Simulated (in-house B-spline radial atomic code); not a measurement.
**Es³⁷⁺: starting-point dependence of G0W0 and RPA**

G0W0 and RPA are one-shot methods. How much does the choice of start matter for Es³⁷⁺?

Method: RPA, second order, AC-SOSEX and G0W0 (contour deformation) on a scalar-relativistic mean field, all electrons; no spin-orbit coupling, Breit or QED terms, no two-electron picture change. Code: an in-house B-spline radial atomic code, version 1.

### Step 1. The atom as given

| Quantity | Value |
| --- | --- |
| element | einsteinium (Z = 99) |
| charge | +37 |
| electrons | 62 |
| configuration | [Kr] 4d10 4f14 5s2 |
| next ion, run as well | [Kr] 4d10 4f14 5s1 |
| Hamiltonian | scalar-relativistic (spin-free one-electron X2C), finite nucleus |
| starts | Hartree-Fock, PBE, PBE0, ωB97X |

Outer shells as boxes (Hund's rule):

Es37+
```
[Kr] core
4d [↑↓][↑↓][↑↓][↑↓][↑↓]
4f [↑↓][↑↓][↑↓][↑↓][↑↓][↑↓][↑↓]
5s [↑↓]
```

### Step 2. The run with the Hartree-Fock start

Input settings:

```ini
Z = 99
electrons = 62.0
configuration = [Kr] 4d10 4f14 5s2
hamiltonian = x2c
method = hf
lmax = 9
rms_radius = 5.850476623640732
spin_polarised = False
box_radius = 2.61
intervals = 61
```

Run with:

```
$ python run_gw.py task.json out
```

task.json lists these runs, among others, and the program works through them in turn.

The program writes no log. Results of the run, from its result record (rounded, main fields):

```text
{
  "status": "converged",
  "energies [hartree]": {
    "mean_field": -33160.99622,
    "exx_total": -33160.99622,
    "exchange": -502.7033024,
    "rpa": -5.8882092,
    "rpa_summed": -5.7187439,
    "direct_second_order": -6.2592866,
    "second_order_exchange": 1.6179942,
    "sosex": 1.5737343
  },
  "rpa_by_multipole [hartree]": [-1.29905, -1.95849, -0.934372, -0.627972, -0.37593, -0.243927, -0.145603, -0.0790011, -0.035486, -0.0136087, -0.00424598, -0.000930068, -0.000135122],
  "polarisability [bohr^3: independent particles, RPA]": [0.0713554, 0.0552472],
  "gap [hartree]": 7.476768,
  "levels [hartree]": [
    {"name": "5s", "occ": 1, "e": -54.54812, "sx": -3.013825, "vxc": -3.013825, "sc": -0.138031, "z": 0.9950963, "qp": -54.68854, "tail": -0.002395194},
    {"name": "4f", "occ": 1, "e": -63.77287, "sx": -6.681085, "vxc": -6.681085, "sc": 0.08852269, "z": 0.9931363, "qp": -63.69215, "tail": -0.007808781},
    {"name": "4d", "occ": 1, "e": -79.7832, "sx": -7.578309, "vxc": -7.578309, "sc": 0.2300581, "z": 0.9857886, "qp": -79.56005, "tail": -0.006909952},
    {"name": "4p", "occ": 1, "e": -96.26545, "sx": -8.6454, "vxc": -8.6454, "sc": 0.3519057, "z": 0.9761025, "qp": -95.9197, "tail": -0.006156325},
    {"name": "5p", "occ": 0, "e": -47.07135, "sx": -1.420741, "vxc": -1.420741, "sc": -0.09613151, "z": 0.9949054, "qp": -47.16961, "tail": -0.002124227}
  ],
  "ion_energies [hartree]": {
    "mean_field": -33106.46796,
    "exx_total": -33106.46796,
    "exchange": -500.9299648,
    "rpa": -5.7412757,
    "rpa_summed": -5.5738331,
    "direct_second_order": -6.0847103,
    "second_order_exchange": 1.5914854,
    "sosex": 1.5502417
  }
}
```

Wall time 11 s (1 thread, shared host).

In the record, exx_total is the Hartree-Fock functional on the start's orbitals, rpa_summed the RPA energy up to lmax and rpa the same with the tail beyond it, gap the smallest same-spin excitation energy of the start. For a level, e is the start's value, sx and sc the exchange and correlation self-energies, vxc the start's own term, z the quasi-particle weight, and qp = e + sx − vxc + sc + tail. Deeper levels of weight under 0.85 meet poles of the self-energy and are not shown.

G0W0 moves 5s down by 3.82 eV, to -1488.15 eV.

The largest part of the RPA energy comes from multipole 1 (34 % of the sum).

### Step 3. The run with the PBE start

Settings: those of step 2 with these lines changed.

```diff
@@ -4,3 +4,3 @@
 hamiltonian = x2c
-method = hf
+method = pbe,pbe
 lmax = 9
```

Main fields:

```text
{
  "status": "converged",
  "energies [hartree]": {
    "mean_field": -33169.09016,
    "exx_total": -33160.94097,
    "exchange": -502.5881478,
    "rpa": -6.0874987,
    "rpa_summed": -5.9161744,
    "direct_second_order": -6.504302,
    "second_order_exchange": 1.6726945,
    "sosex": 1.6225244
  },
  "rpa_by_multipole [hartree]": [-1.358, -2.03102, -0.963764, -0.645167, -0.385348, -0.249239, -0.148273, -0.0802907, -0.0359528, -0.0137652, -0.00428772, -0.000938288, -0.000136154],
  "polarisability [bohr^3: independent particles, RPA]": [0.0828557, 0.0619807],
  "gap [hartree]": 6.23223,
  "levels [hartree]": [
    {"name": "5s", "occ": 1, "e": -54.13418, "sx": -3.048338, "vxc": -2.623612, "sc": -0.1473613, "z": 0.9940118, "qp": -54.70872, "tail": -0.002452348},
    {"name": "4f", "occ": 1, "e": -62.23091, "sx": -6.678243, "vxc": -5.115729, "sc": 0.1089062, "z": 0.9916041, "qp": -63.69239, "tail": -0.007876393},
    {"name": "4d", "occ": 1, "e": -77.52372, "sx": -7.562756, "vxc": -5.286706, "sc": 0.29014, "z": 0.9782114, "qp": -79.51655, "tail": -0.006924503},
    {"name": "4p", "occ": 1, "e": -93.29724, "sx": -8.633954, "vxc": -5.650483, "sc": 0.4823395, "z": 0.8956964, "qp": -95.80407, "tail": -0.005699159},
    {"name": "5p", "occ": 0, "e": -47.90195, "sx": -1.469379, "vxc": -2.300647, "sc": -0.106594, "z": 0.9935766, "qp": -47.17948, "tail": -0.002209742}
  ],
  "ion_energies [hartree]": {
    "mean_field": -33114.19541,
    "exx_total": -33106.4125,
    "exchange": -500.8017704,
    "rpa": -5.9286273,
    "rpa_summed": -5.7593859,
    "direct_second_order": -6.3120156,
    "second_order_exchange": 1.6428294,
    "sosex": 1.5966323
  }
}
```

It took 11 s on 1 thread, shared host.

G0W0 moves 5s down by 15.6 eV, to -1488.70 eV.

### Step 4. The run with the PBE0 start

Settings: those of step 3 with these lines changed.

```diff
@@ -4,3 +4,3 @@
 hamiltonian = x2c
-method = pbe,pbe
+method = pbe0
 lmax = 9
```

Main fields:

```text
{
  "status": "converged",
  "energies [hartree]": {
    "mean_field": -33168.0994,
    "exx_total": -33160.96563,
    "exchange": -502.6223066,
    "rpa": -6.0356271,
    "rpa_summed": -5.8647631,
    "direct_second_order": -6.4399969,
    "second_order_exchange": 1.6582954,
    "sosex": 1.6097622
  },
  "rpa_by_multipole [hartree]": [-1.3425, -2.01207, -0.956152, -0.640751, -0.382935, -0.247887, -0.147598, -0.0799663, -0.0358363, -0.0137264, -0.00427742, -0.000936276, -0.000135906],
  "polarisability [bohr^3: independent particles, RPA]": [0.0795425, 0.0600786],
  "gap [hartree]": 6.547228,
  "levels [hartree]": [
    {"name": "5s", "occ": 1, "e": -54.25085, "sx": -3.040318, "vxc": -2.73555, "sc": -0.1449746, "z": 0.994314, "qp": -54.70303, "tail": -0.002438537},
    {"name": "4f", "occ": 1, "e": -62.63721, "sx": -6.679237, "vxc": -5.529861, "sc": 0.1030902, "z": 0.9920517, "qp": -63.69136, "tail": -0.00786039},
    {"name": "4d", "occ": 1, "e": -78.10958, "sx": -7.566978, "vxc": -5.882476, "sc": 0.2717372, "z": 0.9823032, "qp": -79.52928, "tail": -0.006936778},
    {"name": "5p", "occ": 0, "e": -47.70363, "sx": -1.457478, "vxc": -2.09, "sc": -0.10384, "z": 0.9939569, "qp": -47.17713, "tail": -0.002188728}
  ],
  "ion_energies [hartree]": {
    "mean_field": -33113.28426,
    "exx_total": -33106.43737,
    "exchange": -500.839597,
    "rpa": -5.879938,
    "rpa_summed": -5.7111409,
    "direct_second_order": -6.2525205,
    "second_order_exchange": 1.6293663,
    "sosex": 1.584524
  }
}
```

It took 11 s on 1 thread, shared host.

G0W0 moves 5s down by 12.3 eV, to -1488.55 eV.

### Step 5. The run with the ωB97X start

Settings: those of step 4 with these lines changed.

```diff
@@ -4,3 +4,3 @@
 hamiltonian = x2c
-method = pbe0
+method = wb97x
 lmax = 9
```

Main fields:

```text
{
  "status": "converged",
  "energies [hartree]": {
    "mean_field": -33170.91928,
    "exx_total": -33160.94057,
    "exchange": -502.6343404,
    "rpa": -6.0429168,
    "rpa_summed": -5.8719579,
    "direct_second_order": -6.4481553,
    "second_order_exchange": 1.6596281,
    "sosex": 1.611121
  },
  "rpa_by_multipole [hartree]": [-1.34527, -2.01361, -0.957299, -0.641499, -0.383419, -0.24815, -0.14773, -0.080026, -0.0358627, -0.0137369, -0.00427855, -0.00093643, -0.000135912],
  "polarisability [bohr^3: independent particles, RPA]": [0.077038, 0.0584],
  "gap [hartree]": 6.764818,
  "levels [hartree]": [
    {"name": "5s", "occ": 1, "e": -54.30736, "sx": -3.061584, "vxc": -2.818319, "sc": -0.1446431, "z": 0.9944291, "qp": -54.69773, "tail": -0.002461604},
    {"name": "4f", "occ": 1, "e": -62.62967, "sx": -6.679351, "vxc": -5.529845, "sc": 0.1026151, "z": 0.992094, "qp": -63.68443, "tail": -0.007865891},
    {"name": "4d", "occ": 1, "e": -78.03216, "sx": -7.564807, "vxc": -5.810776, "sc": 0.2697563, "z": 0.9827193, "qp": -79.52338, "tail": -0.006938871},
    {"name": "4p", "occ": 1, "e": -93.91223, "sx": -8.635005, "vxc": -6.280067, "sc": 0.4434783, "z": 0.8698893, "qp": -95.82921, "tail": -0.005511463},
    {"name": "5p", "occ": 0, "e": -47.54254, "sx": -1.479143, "vxc": -1.963897, "sc": -0.1039732, "z": 0.9940997, "qp": -47.16398, "tail": -0.002222231}
  ],
  "ion_energies [hartree]": {
    "mean_field": -33116.18803,
    "exx_total": -33106.41553,
    "exchange": -500.8679852,
    "rpa": -5.886952,
    "rpa_summed": -5.7180321,
    "direct_second_order": -6.2603681,
    "second_order_exchange": 1.6309025,
    "sosex": 1.5860119
  }
}
```

It took 12 s on 1 thread, shared host.

G0W0 moves 5s down by 10.6 eV, to -1488.40 eV.

### Step 6. The members side by side

| start | level | mean field (eV) | G0W0 (eV) | weight | RPA (hartree) | RPA+SOSEX (hartree) | α, direct RPA (bohr³) | time | miss (eV) |
| --- | --- | --- | --- | --- | --- | --- | --- | --- | --- |
| Hartree-Fock | 5s | -1484.33 | -1488.15 | 0.995 | -5.88821 | -4.31447 | 0.05525 | 11 s | +8.15 |
| PBE | 5s | -1473.07 | -1488.70 | 0.994 | -6.08750 | -4.46497 | 0.06198 | 11 s | +8.70 |
| PBE0 | 5s | -1476.24 | -1488.55 | 0.994 | -6.03563 | -4.42586 | 0.06008 | 11 s | +8.55 |
| ωB97X | 5s | -1477.78 | -1488.40 | 0.994 | -6.04292 | -4.43180 | 0.05840 | 12 s | +8.40 |

The miss is the G0W0 removal energy (the level with its sign changed) less the tabulated theoretical ionisation energy, 1480.0 ± 70 eV. Times are single runs on a shared host.

Removal energy from total energies of the two species (eV):

| start | mean field | HF functional | RPA | RPA+SOSEX | second order |
| --- | --- | --- | --- | --- | --- |
| Hartree-Fock | 1483.79 | 1483.79 | 1487.79 | 1487.15 | 1487.82 |
| PBE | 1493.76 | 1483.80 | 1488.12 | 1487.41 | 1488.22 |
| PBE0 | 1491.60 | 1483.79 | 1488.03 | 1487.34 | 1488.10 |
| ωB97X | 1489.31 | 1483.70 | 1487.95 | 1487.26 | 1488.03 |

### Step 7. Outcome

| quantity | value |
| --- | --- |
| highest level, mean field (range over the runs) | -1484.33 to -1473.07 eV |
| highest level, G0W0 (range over the runs) | -1488.70 to -1488.15 eV |
| RPA correlation energy | -6.087 to -5.888 hartree |
| RPA+SOSEX | -4.4650 to -4.3145 hartree |
| tabulated theoretical ionisation energy (5s shell) | 1480.0 ± 70 eV (NIST Atomic Spectra Database, ionization energies) |
| G0W0 removal energy less that value | +8.15 to +8.70 eV |

What this shows: Across the starts the mean-field level varies by 11.3 eV and the G0W0 level by 0.55 eV (4.9 % as much). Without exact exchange the level is bound too weakly, and G0W0 lowers it by 16 eV. RPA gives the most correlation on PBE and the least on Hartree-Fock (3.3 % apart). All G0W0 removal energies agree with the tabulated theoretical ionisation energy, 1480.0 ± 70 eV, within its uncertainty. Read as a removal energy, the bare PBE level is off by -6.93 eV (-0.47 %) and the nearest bare level, ωB97X's, by -2.22 eV. As differences of total energies the mean miss over the starts is 9.6 eV for mean field, 8.0 eV for RPA, 7.3 eV for RPA+SOSEX. The reference's uncertainty exceeds the spread between them.
